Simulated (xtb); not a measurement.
**GaNH2Br (SMILES [NH2][Ga][Br]) at 3 levels**

Wanted: a comparison of 3 runs (GFN2-xTB, GFN0-xTB, GFN1-xTB) of GaNH2Br. 

Program for the calculation: xtb 6.7.1.

3 further runs of the same task are left out: 3 set aside as unsound or not needed.

### 1 The molecule

GaNH2Br: 5 atoms, total charge 0, spin state doublet. SMILES: `[NH2][Ga][Br]`. The shape was relaxed beforehand at GFN2-xTB. This is one conformer, not always the lowest.

Bond lengths: N1–Ga2 1.929 Å, Ga2–Br3 2.390 Å, N1–H4 1.016 Å, N1–H5 1.018 Å. Angles: N1–Ga2–Br3 108.8°, Ga2–N1–H4 119.0°, Ga2–N1–H5 115.9°, H4–N1–H5 106.4°.

### 2 The energy at GFN2-xTB (run 1)

.CHRG

```
0
```

.UHF

```
1
```

xtb.inp

```
$scc
   maxiterations=500
$end
```

struc.xyz

```xyz
5

N     -0.65501     0.42555    -0.26661
Ga     1.03571     0.28227     0.65157
Br     1.44107    -2.01615     1.16746
H     -1.02929     1.34842    -0.46798
H     -0.74248    -0.11379    -1.12573
```

Started as:

```console
$ xtb --dipole --input xtb.inp -P 1 -- struc.xyz > run.log
```

What it wrote:

```text
* xtb version 6.7.1
[...]
          :  # basis functions                  26          :
[...]
          :  # electrons                        17          :
[...]
          :  Hamiltonian                  GFN2-xTB          :
[...]
          :  net charge                          0          :
          :  unpaired electrons                  1          :
[...]
   *** convergence criteria satisfied after 16 iterations ***
[...]
         ::                     SUMMARY                     ::
         :::::::::::::::::::::::::::::::::::::::::::::::::::::
         :: total energy              -9.261191593838 Eh    ::
         :: gradient norm              0.000263264952 Eh/a0 ::
         :: HOMO-LUMO gap              5.201003523477 eV    ::
         ::.................................................::
         :: SCC energy                -9.302097285056 Eh    ::
         :: -> isotropic ES            0.022366448796 Eh    ::
         :: -> anisotropic ES         -0.000445944964 Eh    ::
         :: -> anisotropic XC         -0.009693866962 Eh    ::
         :: -> dispersion             -0.002386459743 Eh    ::
         :: repulsion energy           0.040905691219 Eh    ::
         :: add. restraining           0.000000000000 Eh    ::
         :: total charge               0.000000000000 e     ::
         :::::::::::::::::::::::::::::::::::::::::::::::::::::
[...]
         9        1.0000           -0.3703445             -10.0776 (HOMO)
        10                         -0.1792112              -4.8766 (LUMO)
[...]
     #   Z          covCN         q      C6AA      α(0)
     1   7 N        2.520    -0.406    30.572     8.211
     2  31 Ga       1.610     0.223   217.749    33.398
     3  35 Br       0.810    -0.166   189.302    22.183
     4   1 H        0.860     0.172     1.259     1.758
     5   1 H        0.860     0.176     1.237     1.743
[...]
molecular dipole:
                 x           y           z       tot (Debye)
 q only:       -0.095       0.826      -0.413
   full:       -0.209       2.360      -0.789       6.347
molecular quadrupole (traceless):
[...]
          | TOTAL ENERGY               -9.261191593838 Eh   |
          | GRADIENT NORM               0.000263264952 Eh/α |
          | HOMO-LUMO GAP               5.201003523477 eV   |
           -------------------------------------------------
[...]
```

Standard error:

```text
normal termination of xtb
```

Wall time 0.047 s (1 thread of Intel Xeon Platinum 8259CL at 2.50GHz (Skylake/Cascade Lake), shared host).

### 3 Energy and forces at GFN0-xTB (run 2)

mol.coord

```
$coord
     -1.237789508891      0.804172952334     -0.503819882086  n
      1.957208244536      0.533412993198      1.231288851022  ga
      2.723227626414     -3.809971326164      2.206179661456  br
     -1.945076202816      2.548144500968     -0.884354031802  h
     -1.403083853012     -0.215031935721     -2.127321390275  h
$end
```

Started as:

```console
$ xtb mol.coord -u 1 --grad --gfn 0 --parallel 1 > mol.out
```

What it wrote:

```text
* xtb version 6.7.1
[...]
          :  # basis functions                  28          :
[...]
          :  # electrons                        17          :
[...]
 Zeroth order Hamiltonian       ...        0 min,  0.000 sec ( 18.170%)
[...]
         ::                     SUMMARY                     ::
         :::::::::::::::::::::::::::::::::::::::::::::::::::::
         :: total energy              -8.898176293991 Eh    ::
         :: gradient norm              0.027248719711 Eh/a0 ::
         :: HOMO-LUMO gap              4.538095832540 eV    ::
         ::.................................................::
         :: H0 energy                 -8.810681501095 Eh    ::
         :: repulsion energy           0.043082781153 Eh    ::
         :: electrostat energy        -0.129712403791 Eh    ::
         :: -> Gsolv                   0.000000000000 Eh    ::
         ::    -> Gsasa                0.000000000000 Eh    ::
         ::    -> Gshift               0.000000000000 Eh    ::
         :: dispersion energy         -0.000865170258 Eh    ::
         :: short-range corr.          0.000000000000 Eh    ::
         :: add. restraining           0.000000000000 Eh    ::
         :: total charge              -0.000000000000 e     ::
         :::::::::::::::::::::::::::::::::::::::::::::::::::::
[...]
         9        1.0000           -0.3520801              -9.5806 (HOMO)
        10                         -0.1853081              -5.0425 (LUMO)
[...]
     #   Z          covCN         q      C6AA      α(0)
     1   7 n        2.520    -1.099    56.135    11.214
     2  31 ga       1.610     0.682   242.341    34.358
     3  35 br       0.810    -0.310   188.997    22.179
     4   1 h        0.860     0.357     0.566     1.179
     5   1 h        0.860     0.370     0.537     1.148
[...]
     #   Z sym  total        # sym  WBO       # sym  WBO       # sym  WBO
 ---------------------------------------------------------------------------
     1   7 n    2.581 --     4 h    0.967     5 h    0.963     2 ga   0.602
     2  31 ga   1.533 --     3 br   0.919     1 n    0.602
     3  35 br   0.969 --     2 ga   0.919
     4   1 h    0.976 --     1 n    0.967
     5   1 h    0.973 --     1 n    0.963
 ---------------------------------------------------------------------------
[...]
          | TOTAL ENERGY               -8.898176293991 Eh   |
          | GRADIENT NORM               0.027248719711 Eh/α |
          | HOMO-LUMO GAP               4.538095832540 eV   |
           -------------------------------------------------
[...]
```

Standard error:

```text
normal termination of xtb
```

Wall time 0.043 s (1 thread of Intel Xeon Platinum 8259CL at 2.50GHz (Skylake/Cascade Lake), shared host).

### 4 Energy and gradient at GFN1-xTB (run 3)

mol.coord is that of step 3.

Started as:

```console
$ xtb --grad --gfn 1 --chrg 0 -u 1 --json -- mol.coord | tee run.log
```

What it wrote:

```text
* xtb version 6.7.1
[...]
          :  # basis functions                  28          :
[...]
          :  # electrons                        17          :
[...]
          :  Hamiltonian                  GFN1-xTB          :
[...]
          :  net charge                          0          :
          :  unpaired electrons                  1          :
[...]
   *** convergence criteria satisfied after 11 iterations ***
[...]
         ::                     SUMMARY                     ::
         :::::::::::::::::::::::::::::::::::::::::::::::::::::
         :: total energy              -9.502414018652 Eh    ::
         :: gradient norm              0.029938927890 Eh/a0 ::
         :: HOMO-LUMO gap              4.750787528720 eV    ::
         ::.................................................::
         :: SCC energy                -9.547096770758 Eh    ::
         :: -> electrostatic           0.023858595262 Eh    ::
         :: repulsion energy           0.045995912384 Eh    ::
         :: dispersion energy         -0.001313160079 Eh    ::
         :: halogen bond corr.        -0.000000000199 Eh    ::
         :: add. restraining           0.000000000000 Eh    ::
         :: total charge               0.000000000000 e     ::
         :::::::::::::::::::::::::::::::::::::::::::::::::::::
[...]
         9        1.0000           -0.3362943              -9.1510 (HOMO)
        10                         -0.1617061              -4.4002 (LUMO)
[...]
     #   Z sym  total        # sym  WBO       # sym  WBO       # sym  WBO
 ---------------------------------------------------------------------------
     1   7 n    3.030 --     2 ga   1.021     4 h    0.943     5 h    0.928
                             3 br   0.138
     2  31 ga   2.369 --     3 br   1.295     1 n    1.021
     3  35 br   1.443 --     2 ga   1.295     1 n    0.138
     4   1 h    0.974 --     1 n    0.943
     5   1 h    0.966 --     1 n    0.928
 ---------------------------------------------------------------------------
[...]
          | TOTAL ENERGY               -9.502414018652 Eh   |
          | GRADIENT NORM               0.029938927890 Eh/α |
          | HOMO-LUMO GAP               4.750787528720 eV   |
           -------------------------------------------------
[...]
```

Standard error:

```text
normal termination of xtb
```

Run time: 0.068 s. Hardware: 1 thread of Intel Xeon Platinum 8259CL at 2.50GHz (Skylake/Cascade Lake), shared host.

### 5 The series

```
run     level      task  iteration cap  energy (Eh)  dipole moment (D)  HOMO energy (eV)  LUMO energy (eV)  wall time
  1  GFN2-xTB    energy            500    -9.261192               6.35            -10.08             -4.88    0.047 s
  2  GFN0-xTB  gradient              –    -8.898176               6.12             -9.58             -5.04    0.043 s
  3  GFN1-xTB  gradient              –    -9.502414               4.94             -9.15             -4.40    0.068 s
```

### 6 Results

```
                          quantity         value
               run 3: total energy   -9.50241 Eh
              run 3: dipole moment        4.94 D
run 3: HOMO energy (partly filled)      -9.15 eV
                run 3: LUMO energy      -4.40 eV
          run 3: dispersion energy  -3.45 kJ/mol
   run 3: largest force on an atom    1.131 eV/Å
```

**Reading.** The dipole moment (its size) runs from 4.94 D (GFN1-xTB) to 6.35 D (GFN2-xTB). Force-field and semi-empirical energies have zeros of their own, so their totals don't compare. All runs together took 0.16 s, the longest 0.068 s.
